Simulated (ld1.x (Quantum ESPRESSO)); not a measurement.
# Probing ld1.x with odd inputs (Hg, TM)

Aim: generate and test a potential, then make single odd or senseless changes to its input and see how the program answers each.

Method: ld1.x (Quantum ESPRESSO) 7.5, PBEsol, scalar-relativistic.

7 further runs of the same task are left out: 5 that didn't finish, 2 set aside as unsound or not needed.

## (1) The design

The settings as typed:

| Item | Value |
| --- | --- |
| element | mercury (Hg, Z = 80) |
| type | norm-conserving Troullier–Martins (Kleinman–Bylander form) |
| frozen core | [Kr] 4d10 4f14 |
| valence charge | 20 |
| reference configuration | 5s2 5p6 5d10 6s1.5 6p0 (charge +0.5) |
| partial waves | 5s (bound): rc 1.20 bohr; 5p (bound): rc 1.35 bohr; 5f channel at 0.35 Ry: rc 1.25 bohr; 5d (bound): rc 1.55 bohr |
| occupied shells without a wave | 6s |
| local potential | the d channel |
| core correction | not asked for |

## (2) The input that generates

Hg.in reads:

```
 &input
   title='Hg', zed=80., rel=1, dft='PBESOL', iswitch=3,
   config='[Xe] 4f14 5d10 5f-2 6s1.5 6p0',
   nld=4, rlderiv=1.70, eminld=-11.0, emaxld=5.0, deld=0.04
 /
 &inputp
   pseudotype=2, tm=.true., lloc=2,
   nlcc=.false.,
   file_pseudopw='Hg.UPF', file_wfcaegen='ae.wfc', file_wfcncgen='nc.wfc', file_beta='beta', file_chi='chi'
 /
4
5S  1  0   2.00   0.00  1.20  1.20  0.0
5P  2  1   6.00   0.00  1.35  1.35  0.0
5F  4  3  -2.00   0.35  1.25  1.25  0.0
5D  3  2  10.00   0.00  1.55  1.55  0.0
 &test
   configts(1)='5s2 5p6 5d10 6s1.5 6p0'
 /
```

Command:

```console
$ ld1.x < Hg.in > Hg.out
```

The output, Hg.out (without the banner and most projector matrices):

```text
     Program LD1 v.7.5
     --------------------------- All-electron run ----------------------------

     Hg
     scalar relativistic calculation

     atomic number is 80.00
     dft =PBESOL   lsd =0 sic =0 latt =0  beta=0.20 tr2=1.0E-14
     Exchange-correlation= PBESOL
                           (   1   4  10   8   0   0   0)
     mesh =1279 r(mesh) =  98.78773 a.u. xmin = -7.00 dx = 0.01250
     1 Ry =  13.60569312 eV, c = 137.03599908

     n l     nl                  e(Ry)          e(Ha)          e(eV)
     1 0     1S 1( 2.00)     -6112.4055     -3056.2027    -83163.5132
     2 0     2S 1( 2.00)     -1083.5905      -541.7953    -14742.9999
     2 1     2P 1( 6.00)      -934.4047      -467.2023    -12713.2233
     3 0     3S 1( 2.00)      -257.3702      -128.6851     -3501.6996
     3 1     3P 1( 6.00)      -214.2796      -107.1398     -2915.4223
     4 0     4S 1( 2.00)       -56.8134       -28.4067      -772.9858
     4 1     4P 1( 6.00)       -42.6880       -21.3440      -580.7996
     3 2     3D 1(10.00)      -168.9691       -84.4845     -2298.9414
     5 0     5S 1( 2.00)        -9.0141        -4.5071      -122.6431
     5 1     5P 1( 6.00)        -5.2144        -2.6072       -70.9459
     4 2     4D 1(10.00)       -25.9428       -12.9714      -352.9703
     4 3     4F 1(14.00)        -7.3746        -3.6873      -100.3371
     5 2     5D 1(10.00)        -1.0468        -0.5234       -14.2418
     6 0     6S 1( 1.50)        -0.7871        -0.3935       -10.7089
     6 1     6P 1( 0.00)        -0.2958        -0.1479        -4.0246

     final scf error:  5.7E-15 reached in  31 iterations

     Etot =  -39234.375860 Ry,  -19617.187930 Ha, -533810.877822 eV

     Ekin =   44052.974216 Ry,   22026.487108 Ha,  599371.248336 eV
     Encl =  -97741.689678 Ry,  -48870.844839 Ha,-1329843.435087 eV
     Eh   =   15184.031573 Ry,    7592.015787 Ha,  206589.273954 eV
     Exc  =    -729.691970 Ry,    -364.845985 Ha,   -9927.965024 eV

     normalization and overlap integrals

     s(1S/1S) =  1.000000  <r> =   0.0166  <r2> =    0.0004  r(max) =   0.0102
     s(2S/2S) =  1.000000  <r> =   0.0699  <r2> =    0.0058  r(max) =   0.0589
     s(2P/2P) =  1.000000  <r> =   0.0633  <r2> =    0.0049  r(max) =   0.0488
     s(3S/3S) =  1.000000  <r> =   0.1807  <r2> =    0.0373  r(max) =   0.1662
     s(3P/3P) =  1.000000  <r> =   0.1822  <r2> =    0.0385  r(max) =   0.1662
     s(4S/4S) =  1.000000  <r> =   0.3993  <r2> =    0.1799  r(max) =   0.3746
     s(4P/4P) =  1.000000  <r> =   0.4256  <r2> =    0.2058  r(max) =   0.3938
     s(3D/3D) =  1.000000  <r> =   0.1651  <r2> =    0.0319  r(max) =   0.1361
     s(5S/5S) =  1.000000  <r> =   0.9012  <r2> =    0.9111  r(max) =   0.8232
     s(5P/5P) =  1.000000  <r> =   1.0395  <r2> =    1.2221  r(max) =   0.9328
     s(4D/4D) =  1.000000  <r> =   0.4490  <r2> =    0.2329  r(max) =   0.4037
     s(4F/4F) =  1.000000  <r> =   0.4826  <r2> =    0.2811  r(max) =   0.3653
     s(5D/5D) =  1.000000  <r> =   1.4855  <r2> =    2.6211  r(max) =   1.1682
     s(6S/6S) =  1.000000  <r> =   2.5803  <r2> =    7.5905  r(max) =   2.1554
     s(6P/6P) =  1.000000  <r> =   3.7856  <r2> =   16.6840  r(max) =   2.9831

     ------------------------ End of All-electron run ------------------------

     --------------------- Generating NC pseudopotential ---------------------

      Generating local pot.: lloc=2, matching radius rcloc =   1.5500

      Wfc   5S  rcut= 1.213  Using Troullier-Martins method

      Wfc   5P  rcut= 1.340  Using Troullier-Martins method

      Wfc   5F  rcut= 1.244  Using Troullier-Martins method

     ------------------- End of pseudopotential generation -------------------

     [... the all-electron block is printed once more ...]


     Computing logarithmic derivative in   1.71043
     Message from routine run_pseudo:
     Warning: convergence not achieved
     Computing logarithmic derivative in   1.71043
     Computing the partial wave expansion
     R is outside the sphere for l=    0 j= 0.00
     R is outside the sphere for l=    1 j= 0.00
       no projector for channel:   2
     R is outside the sphere for l=    3 j= 0.00

     ---------------------- Testing the pseudopotential ----------------------

     Hg
     scalar relativistic calculation

     atomic number is 80.00   valence charge is 20.00
     dft =PBESOL   lsd =0 sic =0 latt =0  beta=0.20 tr2=1.0E-14
     mesh =1279 r(mesh) =  98.78773 xmin = -7.00 dx = 0.01250

     n l     nl             e AE (Ry)        e PS (Ry)    De AE-PS (Ry)
     1 0     5S   1( 2.00)       -9.01410       -9.01413        0.00003
     2 1     5P   1( 6.00)       -5.21442       -5.21446        0.00003
     3 2     5D   1(10.00)       -1.04675       -1.04676        0.00001
     2 0     6S   1( 1.50)       -0.78709       -0.72707       -0.06002  !
     3 1     6P   1( 0.00)       -0.29580       -0.28735       -0.00845  !

     eps = 1.9E-10  iter =201

     Etot =  -39234.375860 Ry,  -19617.187930 Ha, -533810.877822 eV
     Etotps =  -306.855438 Ry,    -153.427719 Ha,   -4174.980926 eV

     Ekin =      95.474102 Ry,      47.737051 Ha,    1298.991337 eV
     Encl =    -630.557640 Ry,    -315.278820 Ha,   -8579.173746 eV
     Ehrt =     254.306665 Ry,     127.153332 Ha,    3460.018439 eV
     Ecxc =     -26.889856 Ry,     -13.444928 Ha,    -365.855132 eV
     Epseu=       0.811291 Ry,       0.405645 Ha,      11.038176 eV

     ---------------------- End of pseudopotential test ----------------------
```

Run time: 6.2 s. Hardware: 1 thread, shared host. (Generation and the later configuration tests together.)

Partial waves on a coarse radial grid (AE all-electron, PS pseudo):

```
r (bohr)    5s AE   5s PS
   0.078  -0.0028  0.0858
   0.155   0.4264  0.1745
   0.232  -0.2958  0.2716
   0.310  -0.7060  0.3826
   0.388  -0.5135  0.5095
   0.465  -0.0295  0.6510
   0.542   0.4773  0.8042
   0.620   0.8788  0.9595
   0.698   1.1314  1.0950
   0.775   1.2482  1.1869
   0.852   1.2639  1.2200
   0.930   1.2097  1.1898
   1.008   1.1129  1.1076
   1.085   0.9966  0.9960
   1.162   0.8740  0.8739
   1.240   0.7527  0.7527
   1.318   0.6400  0.6400
   1.395   0.5398  0.5398
   1.472   0.4517  0.4517
   1.550   0.3746  0.3746
   1.628   0.3090  0.3090
   1.705   0.2543  0.2543
   1.782   0.2086  0.2086
   1.860   0.1700  0.1700
   1.938   0.1383  0.1383
   2.015   0.1125  0.1125
```

## (3) Testing the new file in other configurations

Hg.test.in reads:

```
 &input
   title='Hg', zed=80., rel=1, dft='PBESOL', iswitch=2,
   config='[Xe] 4f14 5d10 5f-2 6s1.5 6p0'
 /
 &test
   file_pseudo='Hg.UPF', nconf=8,
   configts(1)='5s2 5p6 5d10 6s1.5 6p0',
   configts(2)='5s2 5p6 5d10 6s2 6p0',
   configts(3)='5s2 5p6 5d10 6s1 6p0',
   configts(4)='5s2 5p6 5d10 6s0 6p0',
   configts(5)='5s2 5p6 5d10 6s1 6p1',
   configts(6)='5s2 5p6 5d9 6s2 6p0',
   configts(7)='5s2 5p5 5d10 6s2 6p0',
   configts(8)='5s1 5p6 5d10 6s2 6p0'
 /
```

Command:

```console
$ ld1.x < Hg.test.in > Hg.test.out
```

Hg.test.out, the pseudopotential blocks, each with the warnings that came before it:

```text
     Warning: convergence not achieved
     ---------------------- Testing the pseudopotential ----------------------

     Hg
     scalar relativistic calculation

     atomic number is 80.00   valence charge is 20.00
     dft =PBESOL   lsd =0 sic =0 latt =0  beta=0.20 tr2=1.0E-14
     mesh =1279 r(mesh) =  98.78773 xmin = -7.00 dx = 0.01250

     n l     nl             e AE (Ry)        e PS (Ry)    De AE-PS (Ry)
     1 0     5S   1( 2.00)       -9.01410       -9.01413        0.00003
     2 1     5P   1( 6.00)       -5.21442       -5.21446        0.00003
     3 2     5D   1(10.00)       -1.04675       -1.04676        0.00001
     2 0     6S   1( 1.50)       -0.78709       -0.72707       -0.06002  !
     3 1     6P   1( 0.00)       -0.29580       -0.28735       -0.00845  !

     eps = 9.3E-11  iter =201

     Etot =  -39234.375860 Ry,  -19617.187930 Ha, -533810.877821 eV
     Etotps =  -306.855438 Ry,    -153.427719 Ha,   -4174.980926 eV

     Ekin =      95.474102 Ry,      47.737051 Ha,    1298.991337 eV
     Encl =    -630.557640 Ry,    -315.278820 Ha,   -8579.173746 eV
     Ehrt =     254.306665 Ry,     127.153332 Ha,    3460.018439 eV
     Ecxc =     -26.889856 Ry,     -13.444928 Ha,    -365.855132 eV
     Epseu=       0.811291 Ry,       0.405645 Ha,      11.038176 eV

     ---------------------- End of pseudopotential test ----------------------

     Warning: convergence not achieved
     ---------------------- Testing the pseudopotential ----------------------

     Hg
     [...]
     n l     nl             e AE (Ry)        e PS (Ry)    De AE-PS (Ry)
     1 0     5S   1( 2.00)       -8.69098       -8.70377        0.01279  !
     2 1     5P   1( 6.00)       -4.89005       -4.90263        0.01258  !
     3 2     5D   1(10.00)       -0.72611       -0.73730        0.01119  !
     2 0     6S   1( 2.00)       -0.50464       -0.45699       -0.04765  !
     3 1     6P   1( 0.00)       -0.07281       -0.07102       -0.00179

     eps = 2.9E-12  iter =201

     Etot =  -39234.697965 Ry,  -19617.348983 Ha, -533815.260291 eV
     Etotps =  -307.150738 Ry,    -153.575369 Ha,   -4178.998689 eV
     dEtot_ae =      -0.322106 Ry
     dEtot_ps =      -0.295300 Ry,   Delta E=      -0.026806 Ry

     [...]
     ---------------------- End of pseudopotential test ----------------------

     ---------------------- Testing the pseudopotential ----------------------

     Hg
     [...]
     n l     nl             e AE (Ry)        e PS (Ry)    De AE-PS (Ry)
     1 0     5S   1( 2.00)       -9.35901       -9.34587       -0.01313  !
     2 1     5P   1( 6.00)       -5.56044       -5.54767       -0.01277  !
     3 2     5D   1(10.00)       -1.38732       -1.37621       -0.01111  !
     2 0     6S   1( 1.00)       -1.08493       -1.01239       -0.07254  !
     3 1     6P   1( 0.00)       -0.54270       -0.52679       -0.01591  !

     eps = 4.6E-15  iter =154

     Etot =  -39233.908605 Ry,  -19616.954302 Ha, -533804.520494 eV
     Etotps =  -306.421137 Ry,    -153.210568 Ha,   -4169.071953 eV
     dEtot_ae =       0.467255 Ry
     dEtot_ps =       0.434302 Ry,   Delta E=       0.032953 Ry

     [...]
     ---------------------- End of pseudopotential test ----------------------

     Warning: convergence not achieved
     ---------------------- Testing the pseudopotential ----------------------

     Hg
     [...]
     n l     nl             e AE (Ry)        e PS (Ry)    De AE-PS (Ry)
     1 0     5S   1( 2.00)      -10.10401      -10.06219       -0.04183  !
     2 1     5P   1( 6.00)       -6.30692       -6.26665       -0.04027  !
     3 2     5D   1(10.00)       -2.11751       -2.08310       -0.03441  !
     2 0     6S   1( 0.00)       -1.71682       -1.61765       -0.09916  !
     3 1     6P   1( 0.00)       -1.08311       -1.04986       -0.03325  !

     eps = 1.7E-12  iter =201

     Etot =  -39232.511818 Ry,  -19616.255909 Ha, -533785.516240 eV
     Etotps =  -305.109489 Ry,    -152.554744 Ha,   -4151.226070 eV
     dEtot_ae =       1.864042 Ry
     dEtot_ps =       1.745950 Ry,   Delta E=       0.118092 Ry

     [...]
     ---------------------- End of pseudopotential test ----------------------

     Warning: convergence not achieved
     ---------------------- Testing the pseudopotential ----------------------

     Hg
     [...]
     n l     nl             e AE (Ry)        e PS (Ry)    De AE-PS (Ry)
     1 0     5S   1( 2.00)       -8.85660       -8.85394       -0.00266
     2 1     5P   1( 6.00)       -5.05675       -5.05452       -0.00222
     3 2     5D   1(10.00)       -0.88497       -0.88399       -0.00098
     2 0     6S   1( 1.00)       -0.62041       -0.56182       -0.05859  !
     3 1     6P   1( 1.00)       -0.15185       -0.14482       -0.00703  !

     eps = 4.7E-11  iter =201

     Etot =  -39234.247574 Ry,  -19617.123787 Ha, -533809.132397 eV
     Etotps =  -306.748921 Ry,    -153.374460 Ha,   -4173.531680 eV
     dEtot_ae =       0.128286 Ry
     dEtot_ps =       0.106518 Ry,   Delta E=       0.021769 Ry

     [...]
     ---------------------- End of pseudopotential test ----------------------

     Warning: convergence not achieved
     ---------------------- Testing the pseudopotential ----------------------

     Hg
     [...]
     n l     nl             e AE (Ry)        e PS (Ry)    De AE-PS (Ry)
     1 0     5S   1( 2.00)       -9.62160       -9.63510        0.01351  !
     2 1     5P   1( 6.00)       -5.80660       -5.81918        0.01258  !
     3 2     5D   1( 9.00)       -1.57893       -1.58847        0.00954  !
     2 0     6S   1( 2.00)       -1.17451       -1.10470       -0.06982  !
     3 1     6P   1( 0.00)       -0.59453       -0.58346       -0.01107  !

     eps = 5.0E-11  iter =201

     Etot =  -39233.555729 Ry,  -19616.777864 Ha, -533799.719369 eV
     Etotps =  -305.998292 Ry,    -152.999146 Ha,   -4163.318855 eV
     dEtot_ae =       0.820131 Ry
     dEtot_ps =       0.857146 Ry,   Delta E=      -0.037015 Ry

     [...]
     ---------------------- End of pseudopotential test ----------------------

     Warning: convergence not achieved
     ---------------------- Testing the pseudopotential ----------------------

     Hg
     [...]
     n l     nl             e AE (Ry)        e PS (Ry)    De AE-PS (Ry)
     1 0     5S   1( 2.00)       -9.75964       -9.78290        0.02326  !
     2 1     5P   1( 5.00)       -5.92126       -5.93977        0.01851  !
     3 2     5D   1(10.00)       -1.64692       -1.65810        0.01118  !
     2 0     6S   1( 2.00)       -1.18755       -1.11425       -0.07331  !
     3 1     6P   1( 0.00)       -0.59818       -0.58658       -0.01161  !

     eps = 1.3E-10  iter =201

     Etot =  -39229.310649 Ry,  -19614.655324 Ha, -533741.962112 eV
     Etotps =  -301.741868 Ry,    -150.870934 Ha,   -4105.407256 eV
     dEtot_ae =       5.065211 Ry
     dEtot_ps =       5.113570 Ry,   Delta E=      -0.048359 Ry

     [...]
     ---------------------- End of pseudopotential test ----------------------

     Warning: convergence not achieved
     ---------------------- Testing the pseudopotential ----------------------

     Hg
     [...]
     n l     nl             e AE (Ry)        e PS (Ry)    De AE-PS (Ry)
     1 0     5S   1( 1.00)       -9.81342       -9.84256        0.02914  !
     2 1     5P   1( 6.00)       -5.96077       -5.98355        0.02277  !
     3 2     5D   1(10.00)       -1.66357       -1.67552        0.01196  !
     2 0     6S   1( 2.00)       -1.18677       -1.11262       -0.07415  !
     3 1     6P   1( 0.00)       -0.59725       -0.58574       -0.01152  !

     eps = 2.8E-11  iter =201

     Etot =  -39225.466069 Ry,  -19612.733035 Ha, -533689.653948 eV
     Etotps =  -297.890755 Ry,    -148.945378 Ha,   -4053.010202 eV
     dEtot_ae =       8.909790 Ry
     dEtot_ps =       8.964683 Ry,   Delta E=      -0.054893 Ry

     [...]
     ---------------------- End of pseudopotential test ----------------------
```

Energies count from the reference configuration 5s2 5p6 5d10 6s1.5 6p0; the error is all-electron less pseudo. A star marks tests that logged a warning. The frozen-core shift comes from a second all-electron run, not shown, with the core orbitals held at their reference shape; it is that run's ΔE less the relaxed one.

```tsv
valence configuration	charge	ΔE all-electron (eV)	error AE − PS (meV)	frozen-core shift (meV)
5s2 5p6 5d10 6s2 6p0 *	0	-4.382	-365	-1.6
5s2 5p6 5d10 6s1 6p0	+1	6.357	+448	+2.3
5s2 5p6 5d10 6s0 6p0 *	+2	25.362	+1607	+8.5
5s2 5p6 5d10 6s1 6p1 *	0	1.745	+296	+0.2
5s2 5p6 5d9 6s2 6p0 *	+1	11.158	-504	-3.0
5s2 5p5 5d10 6s2 6p0 *	+1	68.916	-658	+89
5s1 5p6 5d10 6s2 6p0 *	+1	121.224	-747	+137
```

(Continued in part 2 of 2.)
